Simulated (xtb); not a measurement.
# HgCl2 (SMILES [Cl][Hg][Cl]): GFN1-xTB

What is the vertical ionisation energy of HgCl2 at GFN1-xTB? 

Program for the calculation: xtb 6.7.1.

3 further runs of the same task are left out: 3 set aside as unsound or not needed.

### Step 1. The system as given

HgCl2: 3 atoms, total charge 0, spin state singlet. As SMILES, `[Cl][Hg][Cl]`. Geometry: a GFN2-xTB relaxation, a rough one for these elements and not checked as a minimum.

Bond lengths: Hg1–Cl2 2.300 Å, Hg1–Cl3 2.303 Å. Angles: Cl2–Hg1–Cl3 179.5°.

### Step 2. Energy and gradient at GFN1-xTB

The input, coord:

```
$coord angs
    -0.0060800    -0.0035100     0.0008200  Hg
    -0.0147000    -0.0203200     2.3011000  Cl
     0.0207800     0.0238300    -2.3019200  Cl
$end
```

Launch:

```bash
$ xtb coord --uhf 0 --gfn 1 --grad --json | tee out.txt
```

What it wrote:

```text
* xtb version 6.7.1
[...]
          :  # basis functions                  24          :
[...]
          :  # electrons                        16          :
[...]
          :  Hamiltonian                  GFN1-xTB          :
[...]
          :  net charge                          0          :
          :  unpaired electrons                  0          :
[...]
   *** convergence criteria satisfied after 7 iterations ***
[...]
         ::                     SUMMARY                     ::
         :::::::::::::::::::::::::::::::::::::::::::::::::::::
         :: total energy              -9.412244826905 Eh    ::
         :: gradient norm              0.003761658504 Eh/a0 ::
         :: HOMO-LUMO gap              4.983787427643 eV    ::
         ::.................................................::
         :: SCC energy                -9.416505748890 Eh    ::
         :: -> electrostatic           0.030851650216 Eh    ::
         :: repulsion energy           0.005260025068 Eh    ::
         :: dispersion energy         -0.000999103083 Eh    ::
         :: halogen bond corr.         0.000000000000 Eh    ::
         :: add. restraining           0.000000000000 Eh    ::
         :: total charge              -0.000000000000 e     ::
         :::::::::::::::::::::::::::::::::::::::::::::::::::::
[...]
         8        2.0000           -0.4882030             -13.2847 (HOMO)
         9                         -0.3050522              -8.3009 (LUMO)
[...]
     #   Z sym  total        # sym  WBO       # sym  WBO       # sym  WBO
 ---------------------------------------------------------------------------
     1  80 Hg   1.853 --     2 Cl   0.927     3 Cl   0.926
     2  17 Cl   1.153 --     1 Hg   0.927     3 Cl   0.226
     3  17 Cl   1.152 --     1 Hg   0.926     2 Cl   0.226
 ---------------------------------------------------------------------------
[...]
          | TOTAL ENERGY               -9.412244826905 Eh   |
          | GRADIENT NORM               0.003761658504 Eh/α |
          | HOMO-LUMO GAP               4.983787427643 eV   |
           -------------------------------------------------
[...]
```

Standard error:

```text
normal termination of xtb
```

Wall time 0.034 s (1 thread of Intel Xeon Platinum 8259CL at 2.50GHz (Skylake/Cascade Lake), shared host).

### Step 3. The doublet cation at the same level

The input, .CHRG:

```
1
```

The input, .UHF:

```
1
```

coord is that of step 2.

Launch:

```bash
$ xtb coord --gfn 1 --grad > xtb.out
```

What it wrote:

```text
* xtb version 6.7.1
[...]
          :  # basis functions                  24          :
[...]
          :  # electrons                        15          :
[...]
          :  Hamiltonian                  GFN1-xTB          :
[...]
          :  net charge                          1          :
          :  unpaired electrons                  1          :
[...]
   *** convergence criteria satisfied after 17 iterations ***
[...]
         ::                     SUMMARY                     ::
         :::::::::::::::::::::::::::::::::::::::::::::::::::::
         :: total energy              -8.832205524447 Eh    ::
         :: gradient norm              0.014070218451 Eh/a0 ::
         :: HOMO-LUMO gap              4.972017512598 eV    ::
         ::.................................................::
         :: SCC energy                -8.836466446432 Eh    ::
         :: -> electrostatic           0.143503782547 Eh    ::
         :: repulsion energy           0.005260025068 Eh    ::
         :: dispersion energy         -0.000999103083 Eh    ::
         :: halogen bond corr.         0.000000000000 Eh    ::
         :: add. restraining           0.000000000000 Eh    ::
         :: total charge               1.000000000000 e     ::
         :::::::::::::::::::::::::::::::::::::::::::::::::::::
[...]
         8        1.5011           -0.6806143             -18.5205 (HOMO)
         9                         -0.4978961             -13.5484 (LUMO)
[...]
     #   Z sym  total        # sym  WBO       # sym  WBO       # sym  WBO
 ---------------------------------------------------------------------------
     1  80 Hg   1.709 --     2 Cl   0.855     3 Cl   0.853
     2  17 Cl   1.280 --     1 Hg   0.855     3 Cl   0.425
     3  17 Cl   1.278 --     1 Hg   0.853     2 Cl   0.425
 ---------------------------------------------------------------------------
[...]
          | TOTAL ENERGY               -8.832205524447 Eh   |
          | GRADIENT NORM               0.014070218451 Eh/α |
          | HOMO-LUMO GAP               4.972017512598 eV   |
           -------------------------------------------------
[...]
```

Standard error:

```text
normal termination of xtb
```

Run time: 0.052 s. Hardware: 1 thread of Intel Xeon Platinum 8259CL at 2.50GHz (Skylake/Cascade Lake), shared host.

### Step 4. Outcome

At GFN1-xTB:

| quantity | value |
| --- | --- |
| singlet HgCl2: total energy | -9.41224 Eh |
| singlet HgCl2: dipole moment | 0.03 D |
| singlet HgCl2: HOMO energy | -13.28 eV |
| singlet HgCl2: LUMO energy | -8.30 eV |
| singlet HgCl2: HOMO–LUMO gap | 4.98 eV |
| singlet HgCl2: dispersion energy | -2.62 kJ/mol |
| singlet HgCl2: largest force on an atom | 0.146 eV/Å |
| doublet cation: total energy | -8.83221 Eh |
| doublet cation: HOMO energy (partly filled) | -18.52 eV |
| doublet cation: LUMO energy | -13.55 eV |
| doublet cation: dispersion energy | -2.62 kJ/mol |
| doublet cation: largest force on an atom | 0.520 eV/Å |
| vertical ionisation energy (to the doublet cation) | 15.784 eV |

**Reading.** Removing an electron at fixed nuclei costs 15.78 eV (1523 kJ/mol). No empirical shift is applied, and without it xTB methods put this difference several eV too high. Mulliken charges (doublet cation) run from +0.23 on Cl2 to +0.54 on Hg1.
